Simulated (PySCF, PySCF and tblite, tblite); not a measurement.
# C4H14Si2: telling isomers apart by computed NMR

Aim: see whether computed shieldings tell isomers of C4H14Si2 apart.

Programs: PySCF 2.14.0 with density-fitted response routines of our own, and tblite 0.8.0. All values are computed, except where a source is named. Atoms count from 0 throughout.

## 1. The molecule as given

20 atoms, charge 0, multiplicity 1; geometry from: MMFF94s geometry. This is the first candidate.

Bonds of the start (Å): C0–C1 1.55, C0–H6 1.10, C0–H7 1.10, C0–H8 1.09, C1–C3 1.57, C1–H9 1.08, C1–Si2 1.91, C3–C4 1.56, C3–H13 1.10, C3–Si5 1.92, C4–H14 1.10, C4–H15 1.09, C4–H16 1.10, Si2–H10 1.48, Si2–H11 1.48, Si2–H12 1.49, Si5–H17 1.48, Si5–H18 1.49, Si5–H19 1.49.

## 2. GFN2-xTB relaxation, isomer A, conformer 1

The job: settings as JSON, then the geometry in Å.

```
{"job": {"xc": "GFN2-xTB", "basis": "xTB", "kind": "relax"}, "charge": 0, "multiplicity": 1}
C     -1.086500    -1.753500    -0.506800
C     -0.650800    -0.271900    -0.577200
Si    -1.887200     0.864200     0.341500
C      0.866400    -0.137000    -0.178000
C      1.158700    -0.474600     1.313200
Si     1.706800     1.498000    -0.728200
H     -2.087800    -1.874300    -0.956200
H     -1.144000    -2.118100     0.526900
H     -0.399400    -2.395200    -1.063000
H     -0.737400     0.018100    -1.618200
H     -1.547000     2.286400     0.094000
H     -1.868000     0.580600     1.796400
H     -3.266500     0.612400    -0.175900
H      1.412000    -0.896500    -0.765800
H      0.738500     0.284800     1.988500
H      0.756400    -1.450300     1.598500
H      2.241500    -0.503500     1.493400
H      1.398100     1.740000    -2.155700
H      3.179800     1.379200    -0.540500
H      1.211200     2.621800     0.109900
```

Run with:

```bash
> OMP_NUM_THREADS=1 python ens_run.py task.json out
```

The driver reads the study from task.json and runs its stages one after another.

Standard output:

```text
step      E/eV     max force
  0    -521.05462    0.981
  1    -521.09074    0.372
  2    -521.11378    0.340
  3    -521.12628    0.297
  4    -521.13772    0.195
  5    -521.14334    0.145
  6    -521.14740    0.159
  7    -521.15075    0.132
  8    -521.15294    0.091
  9    -521.15425    0.081
 10    -521.15541    0.078
 11    -521.15673    0.105
 12    -521.15808    0.118
 13    -521.15918    0.085
 14    -521.16009    0.068
 15    -521.16101    0.086
 16    -521.16181    0.069
 17    -521.16226    0.047
 18    -521.16246    0.034
 19    -521.16246    0.034
 20    -521.16256    0.030
 21    -521.16311    0.037
 22    -521.16325    0.042
 23    -521.16370    0.043
 24    -521.16395    0.034
 25    -521.16420    0.029
 26    -521.16435    0.031
 27    -521.16450    0.029
 28    -521.16463    0.025
 29    -521.16477    0.029
 30    -521.16491    0.030
 31    -521.16507    0.027
 32    -521.16524    0.029
 33    -521.16542    0.032
 34    -521.16558    0.031
 35    -521.16573    0.031
 36    -521.16589    0.028
 37    -521.16610    0.037
 38    -521.16632    0.042
 39    -521.16648    0.026
 40    -521.16657    0.021
 41    -521.16665    0.021
 42    -521.16675    0.027
 43    -521.16689    0.036
 44    -521.16706    0.038
 45    -521.16729    0.037
 46    -521.16759    0.047
 47    -521.16805    0.061
 48    -521.16872    0.068
 49    -521.16946    0.075
 50    -521.17004    0.058
 51    -521.17056    0.056
 52    -521.17107    0.055
 53    -521.17153    0.062
 54    -521.17197    0.066
 55    -521.17237    0.052
 56    -521.17273    0.051
 57    -521.17296    0.050
 58    -521.17326    0.038
 59    -521.17344    0.037
 60    -521.17362    0.034
 61    -521.17376    0.034
 62    -521.17389    0.024
 63    -521.17399    0.022
 64    -521.17408    0.017
 65    -521.17415    0.017
 66    -521.17420    0.016
 67    -521.17424    0.015
 68    -521.17427    0.015
 69    -521.17431    0.012
 70    -521.17435    0.014
 71    -521.17440    0.014
 72    -521.17444    0.011
 73    -521.17447    0.009
 74    -521.17450    0.010
 75    -521.17453    0.012
 76    -521.17456    0.012
 77    -521.17460    0.013
 78    -521.17463    0.012
 79    -521.17465    0.012
 80    -521.17467    0.013
 81    -521.17469    0.010
 82    -521.17470    0.011
 83    -521.17472    0.012
 84    -521.17476    0.015
 85    -521.17480    0.017
 86    -521.17484    0.017
 87    -521.17487    0.014
 88    -521.17489    0.014
 89    -521.17492    0.016
 90    -521.17495    0.019
 91    -521.17500    0.020
 92    -521.17506    0.016
 93    -521.17512    0.019
 94    -521.17519    0.024
 95    -521.17528    0.023
 96    -521.17537    0.016
 97    -521.17542    0.014
 98    -521.17545    0.013
 99    -521.17549    0.016
100    -521.17554    0.016
101    -521.17561    0.019
102    -521.17568    0.020
103    -521.17573    0.017
104    -521.17577    0.014
105    -521.17580    0.013
106    -521.17585    0.016
107    -521.17591    0.016
108    -521.17595    0.015
109    -521.17598    0.014
110    -521.17601    0.012
111    -521.17606    0.018
112    -521.17611    0.018
113    -521.17615    0.016
114    -521.17618    0.016
115    -521.17621    0.014
116    -521.17626    0.015
117    -521.17632    0.017
118    -521.17639    0.015
119    -521.17643    0.013
120    -521.17646    0.010
121    -521.17649    0.012
122    -521.17653    0.014
123    -521.17658    0.013
124    -521.17661    0.011
125    -521.17663    0.011
126    -521.17664    0.011
127    -521.17666    0.009
128    -521.17668    0.009
129    -521.17669    0.009
130    -521.17670    0.009
131    -521.17671    0.008
132    -521.17673    0.009
133    -521.17674    0.007
134    -521.17675    0.007
135    -521.17675    0.006
136    -521.17676    0.006
137    -521.17677    0.009
138    -521.17678    0.008
139    -521.17679    0.007
140    -521.17680    0.007
141    -521.17681    0.008
142    -521.17681    0.009
143    -521.17682    0.005
144    -521.17682    0.004
```

Relaxing gained 0.122 eV and moved the atoms by 0.22 Å on average (rms).

GFN2-xTB relaxation, isomer A, conformer 2:

The job: settings as JSON, then the geometry in Å.

```
{"job": {"xc": "GFN2-xTB", "basis": "xTB", "kind": "relax"}, "charge": 0, "multiplicity": 1}
C     -1.681700     0.886600     0.328500
C     -0.582400    -0.180600     0.268300
Si    -1.405600    -1.915200    -0.052700
C      0.575800     0.192300    -0.738700
C      1.688200    -0.891500    -0.774100
Si     1.408800     1.910500    -0.398700
H     -2.103100     1.085400    -0.671200
H     -1.316500     1.840400     0.740300
H     -2.513000     0.577800     0.980600
H     -0.155000    -0.270400     1.291100
H     -1.941900    -1.933700    -1.446800
H     -2.531300    -2.108900     0.909400
H     -0.420300    -2.992200     0.139300
H      0.154100     0.268100    -1.741500
H      2.513700    -0.572700    -1.429600
H      2.100200    -1.081600     0.227500
H      1.322800    -1.832800    -1.184900
H      2.525300     2.099900    -1.359800
H      1.937400     1.934700     0.999000
H      0.419400     2.994800    -0.575200
```

Standard output:

```text
step      E/eV     max force
  0    -521.04250    0.873
  1    -521.08323    0.412
  2    -521.11963    0.419
  3    -521.13500    0.326
  4    -521.14691    0.175
  5    -521.15292    0.241
  6    -521.15996    0.259
  7    -521.16505    0.163
  8    -521.16823    0.108
  9    -521.17047    0.114
 10    -521.17266    0.119
 11    -521.17462    0.121
 12    -521.17604    0.097
 13    -521.17704    0.068
 14    -521.17803    0.083
 15    -521.17904    0.090
 16    -521.17971    0.059
 17    -521.18003    0.035
 18    -521.18003    0.035
 19    -521.18013    0.031
 20    -521.18049    0.025
 21    -521.18057    0.024
 22    -521.18092    0.035
 23    -521.18114    0.033
 24    -521.18141    0.031
 25    -521.18160    0.031
 26    -521.18177    0.028
 27    -521.18194    0.028
 28    -521.18215    0.035
 29    -521.18242    0.034
 30    -521.18273    0.038
 31    -521.18307    0.045
 32    -521.18344    0.043
 33    -521.18386    0.043
 34    -521.18435    0.055
 35    -521.18489    0.061
 36    -521.18547    0.049
 37    -521.18607    0.050
 38    -521.18661    0.053
 39    -521.18703    0.052
 40    -521.18739    0.043
 41    -521.18777    0.043
 42    -521.18813    0.044
 43    -521.18851    0.043
 44    -521.18891    0.047
 45    -521.18938    0.056
 46    -521.18992    0.053
 47    -521.19045    0.052
 48    -521.19085    0.042
 49    -521.19113    0.040
 50    -521.19136    0.039
 51    -521.19160    0.039
 52    -521.19180    0.043
 53    -521.19193    0.030
 54    -521.19199    0.016
 55    -521.19201    0.011
 56    -521.19203    0.012
 57    -521.19207    0.013
 58    -521.19211    0.011
 59    -521.19213    0.009
 60    -521.19214    0.009
 61    -521.19215    0.008
 62    -521.19217    0.010
 63    -521.19218    0.011
 64    -521.19220    0.010
 65    -521.19220    0.005
 66    -521.19221    0.005
 67    -521.19222    0.007
 68    -521.19222    0.006
 69    -521.19222    0.005
 70    -521.19223    0.005
 71    -521.19223    0.004
 72    -521.19223    0.005
 73    -521.19223    0.003
```

The energy fell by 0.150 eV, and the atoms moved 0.16 Å (root mean square).

## 3. Shieldings, isomer A, conformer 1: PBE0/pcSseg-1

The job: settings as JSON, then the geometry in Å.

```
{"job": {"xc": "PBE0", "basis": "pcSseg-1", "kind": "nmr", "pop": true}, "charge": 0, "multiplicity": 1}
C     -1.073143    -1.737094    -0.569430
C     -0.613359    -0.276666    -0.574204
Si    -1.825634     0.777468     0.457969
C      0.867525    -0.161229    -0.174954
C      1.089043    -0.327607     1.326560
Si     1.695810     1.438124    -0.808114
H     -2.101701    -1.816998    -0.917163
H     -1.025562    -2.162284     0.430798
H     -0.447209    -2.343814    -1.224804
H     -0.692856     0.068038    -1.613647
H     -1.339252     2.149623     0.604606
H     -2.036474     0.182195     1.780178
H     -3.110937     0.797310    -0.247657
H      1.390031    -0.994509    -0.668374
H      0.657285     0.506258     1.877060
H      0.637634    -1.247646     1.695053
H      2.153931    -0.365226     1.550887
H      1.451717     1.566667    -2.246859
H      3.138646     1.341340    -0.568845
H      1.179357     2.616728    -0.112098
```

Standard output:

```text
coarse grid: 16272 points
cycle   1  E = -739.2495885680  dE =  1.415e-01  |g| = 3.969e-01  |ddm| = 3.754e+00
cycle   2  E = -739.2273613726  dE =  2.223e-02  |g| = 4.923e-01  |ddm| = 8.308e-01
cycle   3  E = -739.2917110904  dE = -6.435e-02  |g| = 4.963e-02  |ddm| = 5.232e-01
cycle   4  E = -739.2922211166  dE = -5.100e-04  |g| = 2.225e-02  |ddm| = 6.985e-02
cycle   5  E = -739.2923372030  dE = -1.161e-04  |g| = 4.599e-03  |ddm| = 2.127e-02
cycle   6  E = -739.2923420335  dE = -4.831e-06  |g| = 6.708e-04  |ddm| = 5.541e-03
final grid: 143896 points
cycle   7  E = -739.3273056329  dE = -3.628e-05  |g| = 7.944e-03  |ddm| = 2.944e-02
cycle   8  E = -739.3272937818  dE =  1.185e-05  |g| = 1.036e-02  |ddm| = 1.697e-02
cycle   9  E = -739.3273221516  dE = -2.837e-05  |g| = 7.137e-04  |ddm| = 1.023e-02
cycle  10  E = -739.3273222603  dE = -1.087e-07  |g| = 2.319e-04  |ddm| = 8.539e-04
cycle  11  E = -739.3273222731  dE = -1.276e-08  |g| = 3.567e-05  |ddm| = 2.046e-04
cycle  12  E = -739.3273222733  dE = -2.829e-10  |g| = 8.404e-06  |ddm| = 5.921e-05
converged SCF energy = -739.3273222733

GIAO shielding tensors (ppm)
atom      isotropic    diamagn.    paramagn.     s11        s22        s33       span
  0 C      165.934     247.104     -81.170    141.002    167.039    189.762     48.760
  1 C      164.948     251.114     -86.166    156.189    158.454    180.202     24.013
  2 Si     421.899     881.272    -459.372    392.033    402.184    471.481     79.448
  3 C      162.222     249.953     -87.732    144.402    162.639    179.625     35.223
  4 C      171.525     249.098     -77.573    159.572    170.381    184.622     25.051
  5 Si     410.938     880.978    -470.040    368.125    391.463    473.227    105.102
  6 H       30.385      29.845       0.540     25.103     28.471     37.580     12.478
  7 H       30.196      31.211      -1.015     26.089     29.190     35.309      9.220
  8 H       30.633      30.563       0.070     26.016     27.991     37.891     11.875
  9 H       30.321      33.951      -3.631     25.171     29.864     35.927     10.756
 10 H       27.688      30.584      -2.897     23.346     27.068     32.650      9.304
 11 H       28.063      30.421      -2.357     24.781     26.715     32.694      7.914
 12 H       28.107      30.096      -1.988     24.747     25.722     33.853      9.106
 13 H       30.597      33.600      -3.003     26.918     28.945     35.929      9.011
 14 H       30.996      31.927      -0.931     27.082     29.733     36.173      9.091
 15 H       30.160      31.760      -1.600     24.989     29.324     36.166     11.177
 16 H       30.534      30.519       0.015     25.645     28.124     37.834     12.189
 17 H       27.949      30.093      -2.144     24.406     26.002     33.440      9.034
 18 H       27.905      29.706      -1.801     24.321     25.674     33.719      9.398
 19 H       27.830      30.100      -2.270     24.123     27.199     32.169      8.046
```

It took 26 s on 1 thread of Arm Neoverse V2, shared host.

Key values: HOMO -8.12 eV, LUMO 0.62 eV; dipole 0.90 D.

## 4. Shieldings, isomer A, conformer 2: PBE0/pcSseg-1

The job: settings as JSON, then the geometry in Å.

```
{"job": {"xc": "PBE0", "basis": "pcSseg-1", "kind": "nmr", "pop": false}, "charge": 0, "multiplicity": 1}
C     -1.621666     0.873989     0.385778
C     -0.535142    -0.195857     0.290658
Si    -1.346088    -1.892348    -0.074491
C      0.534598     0.197013    -0.739467
C      1.620996    -0.873063    -0.834769
Si     1.345865     1.893417    -0.374329
H     -2.094410     1.024778    -0.583369
H     -1.208469     1.827752     0.712333
H     -2.392472     0.582814     1.097059
H     -0.044995    -0.256566     1.270380
H     -1.657518    -1.984012    -1.503377
H     -2.587237    -1.996690     0.696829
H     -0.476378    -3.003637     0.316838
H      0.044127     0.257995    -1.719083
H      2.391616    -0.581698    -1.546253
H      2.093942    -1.023982     0.134366
H      1.207336    -1.826682    -1.161377
H      2.586868     1.997203    -1.145986
H      1.657573     1.985386     1.054513
H      0.476306     3.004866    -0.765628
```

Standard output:

```text
coarse grid: 16272 points
cycle   1  E = -739.2501687969  dE =  1.456e-01  |g| = 3.919e-01  |ddm| = 3.756e+00
cycle   2  E = -739.2312098277  dE =  1.896e-02  |g| = 4.747e-01  |ddm| = 8.156e-01
cycle   3  E = -739.2912990193  dE = -6.009e-02  |g| = 5.070e-02  |ddm| = 5.071e-01
cycle   4  E = -739.2918285723  dE = -5.296e-04  |g| = 2.359e-02  |ddm| = 7.291e-02
cycle   5  E = -739.2919628697  dE = -1.343e-04  |g| = 3.219e-03  |ddm| = 2.148e-02
cycle   6  E = -739.2919650274  dE = -2.158e-06  |g| = 3.142e-04  |ddm| = 3.084e-03
final grid: 143896 points
cycle   7  E = -739.3273884646  dE = -3.563e-05  |g| = 8.413e-03  |ddm| = 3.118e-02
cycle   8  E = -739.3273759134  dE =  1.255e-05  |g| = 1.079e-02  |ddm| = 1.841e-02
cycle   9  E = -739.3274069848  dE = -3.107e-05  |g| = 8.562e-04  |ddm| = 1.090e-02
cycle  10  E = -739.3274071494  dE = -1.646e-07  |g| = 2.196e-04  |ddm| = 9.798e-04
cycle  11  E = -739.3274071607  dE = -1.126e-08  |g| = 2.757e-05  |ddm| = 1.683e-04
cycle  12  E = -739.3274071608  dE = -1.542e-10  |g| = 4.518e-06  |ddm| = 4.110e-05
converged SCF energy = -739.3274071608

GIAO shielding tensors (ppm)
atom      isotropic    diamagn.    paramagn.     s11        s22        s33       span
  0 C      163.807     248.543     -84.736    147.421    161.224    182.775     35.354
  1 C      160.986     250.773     -89.787    149.753    155.654    177.551     27.798
  2 Si     408.961     881.125    -472.164    364.356    392.183    470.344    105.989
  3 C      160.962     250.749     -89.787    149.729    155.636    177.520     27.790
  4 C      163.784     248.421     -84.637    147.405    161.207    182.739     35.334
  5 Si     408.963     880.950    -471.987    364.361    392.183    470.345    105.985
  6 H       30.756      31.604      -0.848     27.726     28.278     36.265      8.538
  7 H       30.256      31.541      -1.285     24.776     29.963     36.029     11.253
  8 H       30.385      30.784      -0.399     25.228     28.330     37.597     12.369
  9 H       30.813      34.191      -3.378     28.334     29.069     35.037      6.704
 10 H       28.083      30.286      -2.203     24.958     26.399     32.893      7.934
 11 H       28.060      29.984      -1.924     24.551     26.153     33.476      8.924
 12 H       27.477      30.051      -2.574     23.469     26.208     32.754      9.284
 13 H       30.812      33.871      -3.059     28.333     29.069     35.034      6.701
 14 H       30.382      30.444      -0.062     25.226     28.329     37.593     12.367
 15 H       30.753      31.564      -0.811     27.724     28.275     36.260      8.536
 16 H       30.253      31.282      -1.029     24.773     29.963     36.024     11.250
 17 H       28.060      29.958      -1.898     24.551     26.154     33.475      8.924
 18 H       28.082      30.159      -2.076     24.957     26.398     32.892      7.935
 19 H       27.477      29.992      -2.516     23.470     26.207     32.754      9.284
```

It took 24 s on 1 thread of Arm Neoverse V2, shared host.

Key values: HOMO -7.65 eV, LUMO 0.70 eV; dipole 0.00 D.

## 5. The ensemble, isomer A: properties at PBE0/pcSseg-1

The job: settings as JSON, then the geometry in Å.

```
{"job": {"study": "conf", "smiles": "C[C@H]([SiH3])[C@@H](C)[SiH3]", "search": {"seed": 7736, "n_embed": 200, "ff_keep": 30, "window": 2.5, "nmax": 7, "temps": [250, 298.15, 350], "t_ref": 298.15, "order": 0.001}, "level": {"nmr": {"xc": "PBE0", "basis": "pcSseg-1"}}, "kind": "conf"}, "charge": 0, "multiplicity": 1}
C     -1.073143    -1.737094    -0.569430
C     -0.613359    -0.276666    -0.574204
Si    -1.825634     0.777468     0.457969
C      0.867525    -0.161229    -0.174954
C      1.089043    -0.327607     1.326560
Si     1.695810     1.438124    -0.808114
H     -2.101701    -1.816998    -0.917163
H     -1.025562    -2.162284     0.430798
H     -0.447209    -2.343814    -1.224804
H     -0.692856     0.068038    -1.613647
H     -1.339252     2.149623     0.604606
H     -2.036474     0.182195     1.780178
H     -3.110937     0.797310    -0.247657
H      1.390031    -0.994509    -0.668374
H      0.657285     0.506258     1.877060
H      0.637634    -1.247646     1.695053
H      2.153931    -0.365226     1.550887
H      1.451717     1.566667    -2.246859
H      3.138646     1.341340    -0.568845
H      1.179357     2.616728    -0.112098
```

Standard output:

```text
conformer  sym    E(xTB)   E(DFT)   G(298.15 K)  weight  dipole/D
    1     C1      0.355    0.000    0.000   0.7357    0.897
    2     Ci      0.000    0.086    0.607   0.2643    0.000

mean shielding (ppm) by class
class atoms           250 K   298.15 K      350 K
  0 C  0,4          167.467    167.426    167.395
  1 C  1,3          162.917    162.895    162.879
  2 Si 2,5           414.51    414.448    414.402
  3 H  6,7,8         30.479     30.479     30.479
  4 H  9,13          30.549     30.552     30.555
  5 H  10,11,12      27.911      27.91      27.91
```

The search (ETKDG and KDG, MMFF94s, GFN2-xTB) embedded 200 structures, kept 2 distinct ones after the force field and 2 after xTB; 2 were carried on (window 2.5 kcal/mol at the search's own energies). Energies: PBE0/pcSseg-1 with D3(BJ).

The conformers at 298 K:

```csv
no.,group,mirror pair,ΔE xTB,ΔE DFT,ΔG,weight (%),μ (D),Si2–C1–C3–Si5 (°),"A, B, C (GHz)"
1,C1,yes,0.35,0.00,0.00,73.6,0.90,-78,"2.72, 1.42, 1.26"
2,Ci,no,0.00,0.09,0.61,26.4,0.00,-180,"3.48, 1.33, 1.02"
```

Energies in kcal/mol. ΔG holds xTB vibrations and rotation, symmetry numbers and mirror pairs.

Weights (%) by temperature:

```
no.  250 K  298 K  350 K
  1   74.4   73.6   73.0
  2   25.6   26.4   27.0
```

How the weights hang on the way they are made:

```
                      scheme    1   2  mean μ (D)
             DFT free energy   74  26        0.66
DFT energy, symmetry counted   70  30        0.63
            DFT energy alone   54  46        0.48
xTB energy, symmetry counted   52  48        0.47
             xTB free energy   57  43        0.51
       lowest conformer only  100   0        0.90
               equal weights   50  50        0.45
```

Shifts against references run at the same level (13C TMS 186.9, 1H TMS 31.72, 29Si TMS 349.2 ppm of shielding), by class of atoms, at 298 K:

```csv
atoms,environment,no. 1,no. 2,average
"C1, C3",sp3 CH bonded to Si,23.3,26.0,24.0
"C0, C4",methyl carbon,18.2,23.1,19.5
"H10, H11, H12 and 3 more",hydrogen on a silicon bonded to C,3.79,3.84,3.81
"H6, H7, H8 and 3 more",hydrogen on a methyl carbon,1.23,1.25,1.24
"H9, H13",hydrogen on an sp3 CH bonded to Si,1.26,0.90,1.16
"Si2, Si5","silicon bonded to C, 3 H",-67.3,-59.8,-65.3
```

Effective distances for nuclear Overhauser effects, ⟨r⁻⁶⟩^(−1/6) over all pairs of two classes (Å): H6···H9 2.72; H9···H10 3.23; H6···H10 3.50.

(Part 1 of 4 ends here.)
